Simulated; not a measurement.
# AgF: how the settings move a single-point run, part 2 of 2

Question: which choices in the input matter for AgF? The cell is built on a prototype (CsCl type) and needn't be the phase found in nature.

Reference level DFT, r2SCAN, plane waves, PAW. The steps go on from the part before.

### 6 Variant: occupations.method gaussian, occupations.width 0.2

Input file input.yaml:

```yaml
crystal:
  lattice:
    - [2.9756423061, 0.0, 0.0]
    - [0.0, 2.9756423061, 0.0]
    - [0.0, 0.0, 2.9756423061]
  atoms:
    - { symbol: Ag, position: [0.0, 0.0, 0.0] }
    - { symbol: F, position: [0.5, 0.5, 0.5] }
kpoints:
  mp_grid: { grid: [6, 6, 6] }
hamiltonian:
  xc: r2scan
scf:
  occupations: { method: gaussian, width: 0.2 }
  n_extra_bands: 4
output:
  forces: true
  stress: true
  eigenvalues: true
```

The run is started by

```
dft run input.yaml --threads 4 --pin off --max-ram 3686MiB --backend cpu --events-out ev --progress --plain --runs-dir out
```

Standard output, shortened:

```text
Warning: RAYON_NUM_THREADS=4 ignored (pool sized by the plan → 4); use --threads N
scf.n_extra_bands = 4 over 13 filled bands (N_el = 26.0): the run solves 17 bands
[...]
Pseudopotentials: kind: paw
Pseudopotential: Ag, paw, valence charge 19, recommended cutoff 500 eV (meta_gga), Ag.paw
Pseudopotential: F, paw, valence charge 7, recommended cutoff 500 eV (meta_gga), F.paw
Functional definition: r2SCAN
[...]
Crystal: 2 atoms, lattice volume = 26.348 Å³
Basis set: ecut = 500 eV, 691 PW (Γ), exchange–correlation on 96×96×96 points (64 copies of the dense FFT grid, shifted against one another)
Bands: 17, of which v1, the nominal top of the filled ones, is band 13 counted from 1 (12 counted from 0)
Symmetry: 48 space group operations
Space group: Pm-3m (ITA 221), of the structure as read, at distance tolerance 3.0e-5 Å
k-points: 20 of 216
[...]
SCF iter   1: F=—  HF=-8413.091180 eV  |F-HF|=—  |Δ(HF+E_count)|=         —  Δρ=1.41e-2  dr2=4.49e-2  dr2_τ=2.69e-2  ethr=1.77e-3  ⟨swp⟩=4.5  Hψ=1392  notcnv=0
[...]
SCF iter   7: F=-8413.090983 eV  HF=-8413.090983 eV  |F-HF|=8.62e-10  |Δ(HF+E_count)|=   4.07e-8  Δρ=3.79e-6  dr2=1.02e-9  dr2_τ=6.40e-10  ethr=3.85e-10  ⟨swp⟩=5.1  Hψ=1453  notcnv=0
[...]
SCF converged after 7 iterations
Free energy (F): -8413.090983 eV
[...]
E sigma→0 (E₀):  -8413.089616 eV
Entropy (-TS):   -0.002734 eV (-1.367 meV/atom)
Fermi energy:    10.522870 eV
[...]
--- Forces (eV/Å), atoms counted from 1 ---
  atom   1  Ag    -0.00000000    -0.00000000     0.00000000
  atom   2  F     -0.00000000     0.00000000     0.00000000
[...]
--- Stress (GPa, compression-positive) ---
       -0.010316       0.000000       0.000000
        0.000000      -0.010316       0.000000
        0.000000       0.000000      -0.010316
  P = ⅓ Tr σ = -0.0103 GPa (-0.103 kbar)
--- Band table (eV; the first three rows and the last of 20) ---
  k-point 0: bands = ["-81.0182", "-43.6803", "-43.6803", "-43.6803", "-12.6382", "7.5248", "7.5248", "7.6211", "7.6211", "7.6211", "9.5287", "9.5287", "9.5287", "10.3749", "28.0436", "28.0436", "28.4144"]
[...]
```

Wall time 1.5 s (4 threads of an x86-64 CPU, shared host); peak memory 0.37 GiB.

Changing the smearing leaves the energy as it was (-0.3 meV/atom).

### 7 Changed: ecutrho_ratio 8

Input file input.yaml:

```yaml
crystal:
  lattice:
    - [2.9756423061, 0.0, 0.0]
    - [0.0, 2.9756423061, 0.0]
    - [0.0, 0.0, 2.9756423061]
  atoms:
    - { symbol: Ag, position: [0.0, 0.0, 0.0] }
    - { symbol: F, position: [0.5, 0.5, 0.5] }
kpoints:
  mp_grid: { grid: [6, 6, 6] }
hamiltonian:
  xc: r2scan
scf:
  occupations: { method: fermi_dirac, width: 0.02 }
  n_extra_bands: 4
  max_iter: 76
output:
  forces: true
  stress: true
  eigenvalues: true
basis:
  ecutrho_ratio: 8
```

The run is started by

```
dft run input.yaml --threads 4 --pin off --max-ram 3686MiB --backend cpu --events-out ev --progress --plain --runs-dir out
```

Standard output, shortened:

```text
Warning: RAYON_NUM_THREADS=4 ignored (pool sized by the plan → 4); use --threads N
scf.n_extra_bands = 4 over 13 filled bands (N_el = 26.0): the run solves 17 bands
[...]
Pseudopotentials: kind: paw
Pseudopotential: Ag, paw, valence charge 19, recommended cutoff 500 eV (meta_gga), Ag.paw
Pseudopotential: F, paw, valence charge 7, recommended cutoff 500 eV (meta_gga), F.paw
Functional definition: r2SCAN
[...]
Crystal: 2 atoms, lattice volume = 26.348 Å³
Basis set: ecut = 500 eV, 691 PW (Γ), exchange–correlation on 128×128×128 points (64 copies of the dense FFT grid, shifted against one another)
Bands: 17, of which v1, the nominal top of the filled ones, is band 13 counted from 1 (12 counted from 0)
Symmetry: 48 space group operations
Space group: Pm-3m (ITA 221), of the structure as read, at distance tolerance 3.0e-5 Å
k-points: 20 of 216
[...]
SCF iter   1: F=—  HF=-8413.090117 eV  |F-HF|=—  |Δ(HF+E_count)|=         —  Δρ=1.45e-2  dr2=4.76e-2  dr2_τ=2.71e-2  ethr=1.77e-3  ⟨swp⟩=5.0  Hψ=1527  notcnv=0
[...]
SCF iter   7: F=-8413.089268 eV  HF=-8413.089268 eV  |F-HF|=7.59e-10  |Δ(HF+E_count)|=   2.48e-8  Δρ=4.18e-6  dr2=1.27e-9  dr2_τ=7.75e-10  ethr=3.85e-10  ⟨swp⟩=5.0  Hψ=1435  notcnv=0
[...]
SCF converged after 7 iterations
Free energy (F): -8413.089268 eV
[...]
E sigma→0 (E₀):  -8413.089045 eV
Entropy (-TS):   -0.000445 eV (-0.222 meV/atom)
Fermi energy:    10.376171 eV
[...]
--- Forces (eV/Å), atoms counted from 1 ---
  atom   1  Ag    -0.00000000     0.00000000     0.00000000
  atom   2  F      0.00000000     0.00000000     0.00000000
[...]
--- Stress (GPa, compression-positive) ---
        0.010020       0.000000       0.000000
        0.000000       0.010020       0.000000
        0.000000       0.000000       0.010020
  P = ⅓ Tr σ = 0.0100 GPa (0.100 kbar)
--- Band table (eV; the first three rows and the last of 20) ---
  k-point 0: bands = ["-81.0117", "-43.6743", "-43.6743", "-43.6743", "-12.6353", "7.5287", "7.5287", "7.6238", "7.6238", "7.6238", "9.5332", "9.5332", "9.5332", "10.3764", "28.0447", "28.0447", "28.4160"]
[...]
```

It took 1.9 s on 4 threads of an x86-64 CPU, shared host; peak memory 0.47 GiB.

Changing the numerical grids hardly moves the energy: 0.0 meV/atom.

### 8 Changed: mp_grid.grid [3, 3, 3]

Input file input.yaml:

```yaml
crystal:
  lattice:
    - [2.9756423061, 0.0, 0.0]
    - [0.0, 2.9756423061, 0.0]
    - [0.0, 0.0, 2.9756423061]
  atoms:
    - { symbol: Ag, position: [0.0, 0.0, 0.0] }
    - { symbol: F, position: [0.5, 0.5, 0.5] }
kpoints:
  mp_grid: { grid: [3, 3, 3] }
hamiltonian:
  xc: r2scan
scf:
  occupations: { method: fermi_dirac, width: 0.02 }
  n_extra_bands: 4
output:
  forces: true
  stress: true
  eigenvalues: true
```

The run is started by

```
dft run input.yaml --threads 4 --pin off --max-ram 3686MiB --backend cpu --events-out ev --progress --plain --runs-dir out
```

Standard output, shortened:

```text
Warning: RAYON_NUM_THREADS=4 ignored (pool sized by the plan → 4); use --threads N
scf.n_extra_bands = 4 over 13 filled bands (N_el = 26.0): the run solves 17 bands
[...]
Pseudopotentials: kind: paw
Pseudopotential: Ag, paw, valence charge 19, recommended cutoff 500 eV (meta_gga), Ag.paw
Pseudopotential: F, paw, valence charge 7, recommended cutoff 500 eV (meta_gga), F.paw
Functional definition: r2SCAN
[...]
Crystal: 2 atoms, lattice volume = 26.348 Å³
Basis set: ecut = 500 eV, 691 PW (Γ), exchange–correlation on 96×96×96 points (64 copies of the dense FFT grid, shifted against one another)
Bands: 17, of which v1, the nominal top of the filled ones, is band 13 counted from 1 (12 counted from 0)
Symmetry: 48 space group operations
Space group: Pm-3m (ITA 221), of the structure as read, at distance tolerance 3.0e-5 Å
k-points: 4 of 27
[...]
SCF iter   1: F=—  HF=-8413.038839 eV  |F-HF|=—  |Δ(HF+E_count)|=         —  Δρ=1.67e-2  dr2=6.41e-2  dr2_τ=2.94e-2  ethr=1.77e-3  ⟨swp⟩=5.0  Hψ=306  notcnv=0
[...]
SCF iter   7: F=-8413.033510 eV  HF=-8413.033510 eV  |F-HF|=3.31e-10  |Δ(HF+E_count)|=   2.92e-9  Δρ=3.40e-6  dr2=1.33e-9  dr2_τ=4.73e-10  ethr=3.85e-10  ⟨swp⟩=5.0  Hψ=289  notcnv=0
[...]
SCF converged after 7 iterations
Free energy (F): -8413.033510 eV
[...]
E sigma→0 (E₀):  -8413.033434 eV
Entropy (-TS):   -0.000154 eV (-0.077 meV/atom)
Fermi energy:    10.290473 eV
[...]
--- Forces (eV/Å), atoms counted from 1 ---
  atom   1  Ag    -0.00000000     0.00000000     0.00000000
  atom   2  F      0.00000000    -0.00000000     0.00000000
[...]
--- Stress (GPa, compression-positive) ---
        0.517807      -0.000000       0.000000
        0.000000       0.517807       0.000000
        0.000000       0.000000       0.517807
  P = ⅓ Tr σ = 0.5178 GPa (5.178 kbar)
--- Band table (eV) ---
  k-point 0: bands = ["-80.9747", "-43.6409", "-43.6409", "-43.6409", "-12.5806", "7.5477", "7.5477", "7.6758", "7.6758", "7.6758", "9.5572", "9.5572", "9.5572", "10.3894", "28.0547", "28.0547", "28.4324"]
[...]
```

Run time: 1.3 s. Hardware: 4 threads of an x86-64 CPU, shared host; peak memory 0.37 GiB.

Changing the k-point mesh moves the energy by +27.9 meV/atom, and the pressure goes from 0.0 to 0.5 GPa and the gap on the mesh goes from 0.04 to 0.25 eV. The energy is not variational in the mesh, so the sign tells nothing. A gap read on a mesh depends on which points the mesh holds, and a coarse mesh shifts the density too.

### 9 All runs together

What follows sums up all 2 parts.

| run | ending | energy change | pressure (GPa) | gap (eV) | force (eV/Å) | cycles | time |
| --- | --- | --- | --- | --- | --- | --- | --- |
| reference | converged | 0 | 0.0 | 0.04 | 0.00 | 7 | 1.8 s |
| 1: mp_grid.shift [0, 0, 0.5] | converged | -0.3 meV/atom | 0.0 | 0.43 | 0.00 | 7 | 1.9 s |
| 2: dispersion d4 | converged | -109.5 meV/atom (offset of the dispersion model) | -1.2 | 0.04 | 0.00 | 7 | 1.7 s |
| 3: ecutwfc 250 | converged | +2.09 eV/atom | 6.1 | 0.00 | 0.00 | 8 | 1.1 s |
| 4: occupations.method gaussian, occupations.width 0.2 | converged | -0.3 meV/atom (σ→0) | 0.0 | 0.04 | 0.00 | 7 | 1.5 s |
| 5: ecutrho_ratio 8 | converged | 0.0 meV/atom | 0.0 | 0.04 | 0.00 | 7 | 1.9 s |
| 6: mp_grid.grid [3, 3, 3] | converged | +27.9 meV/atom | 0.5 | 0.25 | 0.00 | 7 | 1.3 s |

Times don't compare one to one where runs were asked for different outputs or read a saved state (see the inputs); cycles may leave out searches for a lower state.

Residual by cycle in the longest SCF loop of each run; runs are numbered as in the table. The quantity is the density residual dr2, in eV.

| cycle | reference | run 1 | run 2 | run 3 | run 4 | run 5 | run 6 |
| --- | --- | --- | --- | --- | --- | --- | --- |
| 1 | 0.0476 | 0.0473 | 0.0476 | 0.379 | 0.0449 | 0.0476 | 0.0641 |
| 2 | 0.00572 | 0.00525 | 0.00572 | 0.123 | 0.0052 | 0.00572 | 0.00769 |
| 3 | 0.00142 | 0.00135 | 0.00142 | 0.0192 | 0.0013 | 0.00142 | 0.00171 |
| 4 | 7.1e-4 | 7.5e-4 | 7.1e-4 | 0.00613 | 7.0e-4 | 7.1e-4 | 7.3e-4 |
| 5 | 3.1e-5 | 4.0e-5 | 3.1e-5 | 2.5e-4 | 3.4e-5 | 3.1e-5 | 2.5e-5 |
| 6 | 3.3e-7 | 5.6e-7 | 3.3e-7 | 9.4e-6 | 4.4e-7 | 3.3e-7 | 2.4e-7 |
| 7 | 1.2e-9 | 1.3e-9 | 1.2e-9 | 3.4e-8 | 1.0e-9 | 1.3e-9 | 1.3e-9 |
| 8 | - | - | - | 1.6e-10 | - | - | - |

**Reading.** Run 3 ran under the cutoff that the potentials recommend, as the log warns, so basis error is mixed into its values, and swamps them where the cutoff is far short.
